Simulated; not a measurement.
# LiBH4: from a guess to a relaxed structure, part 2 of 4

Aim: relax a trial structure of LiBH4 and see where it ends, then test the end with a random kick.

DFT PBE, scalar-relativistic, plane waves, PAW. Earlier steps stand in the parts before.

## (4) Relaxation on the finer mesh

The end of the coarse run is made exact in the group found at a tolerance of 0.06 Å and reduced to its primitive cell.

The input, input.yaml:

```yaml
crystal:
  lattice:
    - [-2.129490998, 2.129490998, 2.8798545116]
    - [2.129490998, -2.129490998, 2.8798545116]
    - [2.129490998, 2.129490998, -2.8798545116]
  atoms:
    - { symbol: Li, position: [0.0, 0.0, 0.0] }
    - { symbol: B, position: [0.25, 0.75, 0.5] }
    - { symbol: H, position: [0.9361216601, 0.492759585, 0.1699673816] }
    - { symbol: H, position: [0.2338457215, 0.0638783399, 0.5566379249] }
    - { symbol: H, position: [0.507240415, 0.6772077966, 0.4433620751] }
    - { symbol: H, position: [0.3227922034, 0.7661542785, 0.8300326184] }
basis:
  ecutwfc: 420
kpoints:
  mp_grid: { grid: [8, 8, 8] }
hamiltonian:
  xc: pbe
scf:
  occupations: { method: gaussian, width: 0.02 }
output:
  forces: true
  stress: true
  eigenvalues: true
  write_density: true
  write_potential: true
  elf: true
  volumetric_format: npy
relax:
  adjacent_minimum: "off"
  f_tol: 0.01
  max_steps: 80
  cell: { stress_tol: 0.05 }
```

Run with:

```sh
> dft run input.yaml --threads 1 --pin off --max-ram 2560MiB --backend cpu --events-out ev --progress --plain --runs-dir out
```

What it wrote:

```text
Warning: RAYON_NUM_THREADS=1 ignored (pool sized by the plan → 1); use --threads N
Engine: dft, aarch64-unknown-linux-gnu
Pseudopotentials: kind: paw
Pseudopotential: Li, paw, valence charge 3, recommended cutoff 420 eV (normal), Li.paw
Pseudopotential: B, paw, valence charge 3, recommended cutoff 420 eV (normal), B.paw
Pseudopotential: H, paw, valence charge 1, recommended cutoff 420 eV (normal), H.paw
Functional definition: PBE
  parameter kappa = 0.804
  parameter beta = 0.06672455060314922
  exchange = pbe_x(kappa = kappa, mu = beta*pi^2/3)
  correlation = pbe_c(beta = beta)
Crystal: 6 atoms, lattice volume = 52.237 Å³
Basis set: ecut = 420 eV, 993 PW (Γ), exchange–correlation on 60×60×60 points (8 copies of the dense FFT grid, shifted against one another)
Bands: 11, of which v1, the nominal top of the filled ones, is band 5 counted from 1 (4 counted from 0)
Symmetry: 4 space group operations
Space group: I-4 (ITA 82), of the structure as read, at distance tolerance 3.7e-5 Å
k-points: 78 of 512 (time reversal used)
Non-local potential: Li, projectors of the file, l = 0: 3, l = 1: 2, l = 2: 1
Non-local potential: B, projectors of the file, l = 0: 2, l = 1: 2, l = 2: 1
Non-local potential: H, projectors of the file, l = 0: 2, l = 1: 1
PAW form: soft (Blöchl's): semilocal exchange-correlation on the pseudo side does not see the compensation charge
PAW one-centre angular grid: Li, 110 points (default); XC on 64 Gauss nodes
PAW one-centre angular grid: B, 110 points (default); XC on 64 Gauss nodes
PAW one-centre angular grid: H, 110 points (default); XC on 64 Gauss nodes
Initial density: superposition of atomic densities (neutral atoms: chi_scale 0, normalization atom), corrected by the library's trained network
Initial wavefunctions: pseudopotential atomic-orbital guess
Functional: x = pbe(κ = 0.804, μ = 0.2195149727645171), c = pbe(β = 0.06672455060314922)
SCF iter   1: F=—  HF=-425.970188 eV  |F-HF|=—  |Δ(HF+E_count)|=         —  Δρ=1.40e-3  dr2=1.08e-3  ethr=1.77e-3  ⟨swp⟩=6.0  Hψ=5180  notcnv=0
preconditioner: auto → none  [insulator: Δε(μ)=6.050 eV  Ē_g=12.542 eV  σ=0.020 eV  W_gap=1.00  n_scr=8 (ndim 8)  ℏωp=14.5 eV  f_vac=0.030  D(μ)=0.00/eV (n_scr^D=0)  ε∞_Penn≈2.3]
SCF iter   2: F=—  HF=-425.970542 eV  |F-HF|=—  |Δ(HF+E_count)|=   3.53e-4  Δρ=6.30e-4  dr2=1.39e-4  ethr=1.08e-5  ⟨swp⟩=2.3  Hψ=2159  notcnv=0  defer=103
SCF iter   3: F=—  HF=-425.970731 eV  |F-HF|=—  |Δ(HF+E_count)|=   1.90e-4  Δρ=1.95e-4  dr2=1.88e-5  ethr=1.39e-6  ⟨swp⟩=2.0  Hψ=1371  notcnv=0  defer=103
SCF iter   4: F=—  HF=-425.970761 eV  |F-HF|=—  |Δ(HF+E_count)|=   2.93e-5  Δρ=3.54e-5  dr2=3.89e-7  ethr=1.88e-7  ⟨swp⟩=2.0  Hψ=1188  notcnv=0  defer=103
iter 5 did not close the SCF: its close was put off for the readings that it lacked (scf_convergence_deferred on its scf_iter line)
SCF iter   5: F=-425.970762 eV  HF=-425.970762 eV  |F-HF|=1.48e-9  |Δ(HF+E_count)|=   1.76e-6  Δρ=5.01e-6  dr2=1.13e-8  ethr=3.89e-9  ⟨swp⟩=2.0  Hψ=1067  notcnv=0  defer=103
SCF iter   6: F=-425.970762 eV  HF=-425.970762 eV  |F-HF|=3.74e-10  |Δ(HF+E_count)|=   5.45e-9  Δρ=1.25e-6  dr2=4.85e-10  ethr=1.13e-10  ⟨swp⟩=7.8  Hψ=4527  notcnv=0
SCF 1 converged in 6 iterations: F = -425.970762 eV  dr2 = 4.85e-10
relax step   1: F+E_penalty+E_count = -425.97076227 eV  Δ(F+E_penalty+E_count) = +0.000e0 eV  max|allowed force component| = 3.237e-3 eV/Å  Δτ_max = 0.0000 Å  P = +0.013 GPa  Ω = 52.237 Å³  (6 SCF iters, dr2 threshold 1.00e-7 eV, accepted)
Initial density: handed on by an earlier stage of this run
Initial wavefunctions: pseudopotential atomic-orbital guess (no wavefunctions were taken with the density)
iter 1 solved again at ethr=4.19e-8 eV; its pass at ethr=3.10e-3 eV (dr2=4.19e-6 eV) is discarded
SCF iter   1: F=—  HF=-425.970771 eV  |F-HF|=—  |Δ(HF+E_count)|=         —  Δρ=1.45e-6  dr2=6.60e-10  ethr=4.19e-8  ⟨swp⟩=3.0  Hψ=7696  notcnv=0
preconditioner: auto → none  [insulator: Δε(μ)=6.044 eV  Ē_g=12.544 eV  σ=0.020 eV  W_gap=1.00  n_scr=8 (ndim 8)  ℏωp=14.5 eV  f_vac=0.025  D(μ)=0.00/eV (n_scr^D=0)  ε∞_Penn≈2.3]
SCF iter   2: F=—  HF=-425.970762 eV  |F-HF|=—  |Δ(HF+E_count)|=   8.92e-6  Δρ=6.89e-7  dr2=1.08e-10  ethr=6.60e-12  ⟨swp⟩=2.2  Hψ=1273  notcnv=0
SCF iter   3: F=-425.970762 eV  HF=-425.970762 eV  |F-HF|=8.98e-11  |Δ(HF+E_count)|=  2.28e-10  Δρ=3.30e-7  dr2=2.69e-11  ethr=1.00e-12  ⟨swp⟩=5.2  Hψ=2835  notcnv=0
SCF 2 converged in 3 iterations: F = -425.970762 eV  dr2 = 2.69e-11
relax step   2: F+E_penalty+E_count = -425.97076227 eV  Δ(F+E_penalty+E_count) = -1.939e-10 eV  max|allowed force component| = 3.246e-3 eV/Å  Δτ_max = 0.0000 Å  P = +0.013 GPa  Ω = 52.237 Å³  stress off target by 3.10e-2 GPa  SCF on the basis re-selected at this cell (its energy is not comparable with the rows above)  (3 SCF iters)
basis re-selected at this cell: Δ(F+E_penalty+E_count) = -1.939e-10 eV, ΔP = +0.000 GPa vs the last step (what re-selecting the basis moved, of the pressure what is left beyond the Pulay correction that the steps carried, after the strain that the cell walked since its last selection, with what the two solves' SCF thresholds leave and, on support functions, any second-order correction that the steps lacked; it is no measure of the basis error at this ecutwfc). This SCF's stress stands 3.10e-2 GPa from its target on what of the cell is left free (relax.cell.stress_tol is 5.00e-2 GPa) and its largest allowed force component is 3.25e-3 eV/Å (relax.f_tol is 1.00e-2 eV/Å): within both
SCF converged after 3 iterations
Free energy (F): -425.970762 eV
Harris-Foulkes:  -425.970762 eV  (|F-HF|=8.98e-11)
Internal energy: -425.970762 eV  (E = F + TS)
E sigma→0 (E₀):  -425.970762 eV
Fermi energy:    0.812176 eV
--- Per-component energies (eV) ---
  E_band       = -129.285202
  E_kinetic    = 127.237577
  E_local      = -289.788379  (includes V_loc(G=0)·N_el)
  E_nonlocal   = -15.340692
  E_hartree    = 83.044557
  E_xc         = -79.558094
  E_vxc        = -99.155091  (∫ρ·V_xc dr)
  E_paw        = -101.980574  (= ΣΔE_a)
  E_vpaw       = -18.322583  (= ΣTr[D̂ρ^β])
  E_aug_tail   = -0.005167  (compensation charges beyond the density's cutoff)
  E_ewald      = -149.579991
  E_smearing   = -0.000000  (= −TS)
  E_closure    = 0.000000  (closes the sum)
  Σ components = -425.970762   (vs F -425.970762, Δ=0.00e0)
--- Forces (eV/Å), atoms counted from 1 ---
  atom   1  Li    -0.00000000     0.00000000     0.00000000
  atom   2  B     -0.00000000     0.00000000     0.00000000
  atom   3  H      0.00225372    -0.00111546    -0.00324554
  atom   4  H      0.00111546     0.00225372     0.00324554
  atom   5  H     -0.00111546    -0.00225372     0.00324554
  atom   6  H     -0.00225372     0.00111546    -0.00324554
  max |Σ_I F_I| component: 1.89e-16 eV/Å
--- Stress (GPa, compression-positive) ---
        0.031019      -0.000013       0.000000
        0.000013       0.031019       0.000000
        0.000000       0.000000      -0.023431
  P = ⅓ Tr σ = 0.0129 GPa (0.129 kbar)
--- Band table (eV; the first three rows and the last of 78) ---
  k-point 0: bands = ["-45.7227", "-9.3278", "-2.6919", "-2.6919", "-2.2097", "5.0385", "5.7691", "5.7691", "7.3089", "8.4188", "11.9548"]
  k-point 1: bands = ["-45.7226", "-9.2050", "-2.9640", "-2.7751", "-2.3642", "5.0771", "5.6213", "6.3035", "7.2941", "8.1996", "11.1624"]
  k-point 2: bands = ["-45.7225", "-8.8719", "-3.5428", "-2.9689", "-2.7833", "4.7858", "5.3433", "7.0153", "7.7683", "8.6162", "11.8010"]
  k-point 77: bands = ["-45.7222", "-8.0273", "-4.3993", "-3.6808", "-3.6808", "4.2716", "6.1583", "9.8093", "9.8093", "10.1540", "11.7671"]
--- Relaxed structure (1 steps of the walk, 1 accepted, 1 SCFs on fresh bases) ---
  F+E_penalty+E_count = -425.97076227 eV   max|allowed force component| = 3.246e-3 eV/Å   (the final SCF, on the basis selected at the relaxed cell)
  cell:  # Å, volume = 52.2375 Å³
    - [-2.129490998, 2.129490998, 2.8798545116]
    - [2.129490998, -2.129490998, 2.8798545116]
    - [2.129490998, 2.129490998, -2.8798545116]
  atoms:
    - { symbol: Li, position: [0.0, 0.0, 0.0] }
    - { symbol: B, position: [0.2499999999999999, 0.75, 0.5000000000000001] }
    - { symbol: H, position: [0.9361216600999998, 0.49275958499999983, 0.16996738159999997] }
    - { symbol: H, position: [0.23384572149999996, 0.0638783399, 0.5566379249] }
    - { symbol: H, position: [0.5072404149999998, 0.6772077966, 0.4433620751] }
    - { symbol: H, position: [0.3227922034, 0.7661542785, 0.8300326184] }
```

It took 9.7 s on 1 thread of Arm Neoverse V1, shared host; peak memory 0.36 GiB.

Step by step:

| step | E - E(step 1) (eV/cell) | largest force component (eV/Å) | pressure (GPa) | volume (Å³) |
| --- | --- | --- | --- | --- |
| 1 | 0.0000 | 0.0032 | 0.01 | 52.24 |
| 2 | 0.0000 | 0.0032 | 0.01 | 52.24 |

Step 1 is the start. Step 2 repeats the geometry before it on a plane-wave basis chosen anew for that cell, so its energy need not be comparable with the rows above.

Lengths and angles in the start's conventional setting:

|  | before | after | change |
| --- | --- | --- | --- |
| a (Å) | 4.259 | 4.259 | 0.0 % |
| b (Å) | 4.259 | 4.259 | 0.0 % |
| c (Å) | 5.760 | 5.760 | 0.0 % |
| volume (Å³/atom) | 8.71 | 8.71 | 0.0 % |
| shortest distance (Å) | 1.224 | 1.224 | 0.0 % |
| space group (0.01 Å) | I-4 | I-4 | same |

The run keeps the 4 symmetry operations of the start, so it could not have lowered the symmetry.

The maps below are laid out on this run's own conventional cell (a, b, c = 4.259, 4.259, 5.760 Å).

Density in a lattice plane of the grid's cell (edges 4.26 and 5.76 Å, at 0.000 of the third edge), which holds Li and B.

Ten even steps from '0' (0.01 e/Å³) to '9' (9.44 e/Å³):
```
530000000000000003
000000000000000000
000000000000000000
000000000000000000
000000000000000000
000000000000000000
000000000000000000
000000000000000000
000000000000000000
000000000000000000
000000000000000000
000000000000000000
000000000000000000
000000000000000000
000000000000000000
000000000000000000
000000000000000000
000000000000000000
530000000000000003
961000000000000016
```
Columns run along the first of these edges and rows up along the second, over one cell in 18 and 20 even steps from the bottom left corner. Atoms in the plane (fractional): Li at (0.00, 0.00), B at (0.50, 0.25).

ELF in the same plane.

Values, 12 rows by 8 columns:
```
0.69 0.11 0.02 0.05 0.07 0.05 0.02 0.10
0.01 0.01 0.01 0.01 0.01 0.01 0.01 0.01
0.02 0.02 0.01 0.00 0.00 0.00 0.01 0.02
0.02 0.02 0.02 0.01 0.01 0.01 0.02 0.02
0.01 0.02 0.02 0.06 0.06 0.06 0.03 0.02
0.01 0.03 0.38 0.52 0.30 0.52 0.36 0.04
0.01 0.37 0.93 0.86 0.53 0.86 0.93 0.37
0.02 0.48 0.90 0.84 0.30 0.83 0.89 0.48
0.02 0.26 0.58 0.41 0.00 0.41 0.58 0.26
0.01 0.13 0.63 0.66 0.30 0.65 0.63 0.13
0.69 0.07 0.56 0.73 0.54 0.73 0.56 0.07
1.00 0.44 0.11 0.41 0.30 0.41 0.11 0.44
```
Columns run along the first of these edges and rows up along the second, over one cell in 8 and 12 even steps from the bottom left corner. Atoms in the plane (fractional): Li at (0.00, 0.00), B at (0.50, 0.25).

Both are smooth fields of the valence electrons: close to the nuclei they are not physical.

The highest ELF values outside the cores: 1.00 at H.

## (5) Kick test: the unmoved cell on a coarse mesh

The input, input.yaml:

```yaml
crystal:
  lattice:
    - [-2.129490998, 2.129490998, 2.8798545116]
    - [2.129490998, -2.129490998, 2.8798545116]
    - [4.258981996, 4.258981996, 0.0]
  atoms:
    - { symbol: Li, position: [0.0, 0.0, 0.0] }
    - { symbol: Li, position: [0.5, 0.5, 0.5] }
    - { symbol: B, position: [1.0, 0.5, 0.25] }
    - { symbol: B, position: [0.5, 1.0, 0.75] }
    - { symbol: H, position: [0.8511379693, 0.4077758942, 0.0849836908] }
    - { symbol: H, position: [0.3511379693, 0.9077758942, 0.5849836908] }
    - { symbol: H, position: [0.955526759, 0.7855593774, 0.2783189624] }
    - { symbol: H, position: [0.4555267591, 0.2855593774, 0.7783189624] }
    - { symbol: H, position: [0.2855593774, 0.455526759, 0.2216810375] }
    - { symbol: H, position: [0.7855593774, 0.955526759, 0.7216810376] }
    - { symbol: H, position: [0.9077758942, 0.3511379693, 0.4150163092] }
    - { symbol: H, position: [0.4077758942, 0.8511379693, 0.9150163092] }
basis:
  ecutwfc: 420
kpoints:
  mp_grid: { grid: [4, 4, 2] }
hamiltonian:
  xc: pbe
scf:
  occupations: { method: gaussian, width: 0.1 }
  lower_state_search: "off"
output:
  forces: true
  stress: true
  eigenvalues: true
```

Run with:

```sh
> dft run input.yaml --threads 1 --pin off --max-ram 2560MiB --backend cpu --events-out ev --progress --plain --runs-dir out
```

What it wrote (excerpt; [...] marks lines left out):

```text
[...]
SCF converged after 6 iterations
Free energy (F): -851.940562 eV
[...]
E sigma→0 (E₀):  -851.940562 eV
Fermi energy:    0.811999 eV
[...]
--- Forces (eV/Å), atoms counted from 1 ---
  atom   1  Li     0.00000000     0.00000000     0.00017438
  atom   2  Li     0.00000000     0.00000000     0.00017438
  atom   3  B      0.00000000     0.00000000     0.00259077
[...]
--- Stress (GPa, compression-positive) ---
        0.030795      -0.008189       0.000000
       -0.008165       0.032495       0.000000
        0.000000       0.000000      -0.011989
  P = ⅓ Tr σ = 0.0171 GPa (0.171 kbar)
--- Band table (eV; the first three rows and the last of 14) ---
  k-point 0: bands = ["-45.7230", "-45.7226", "-9.3273", "-8.2562", "-4.4090", "-3.3649", "-3.2076", "-2.6915", "-2.6914", "-2.2092", "3.8344", "4.8176", "5.0388", "5.7693", "5.7695", "7.3090", "8.4190", "9.2268", "9.5286"]
[...]
```

Wall time 2.6 s (1 thread of Arm Neoverse V1, shared host); peak memory 0.29 GiB.

The cell holds 12 atoms, 2 times the relaxed one.

(Part 2 of 4 ends here.)
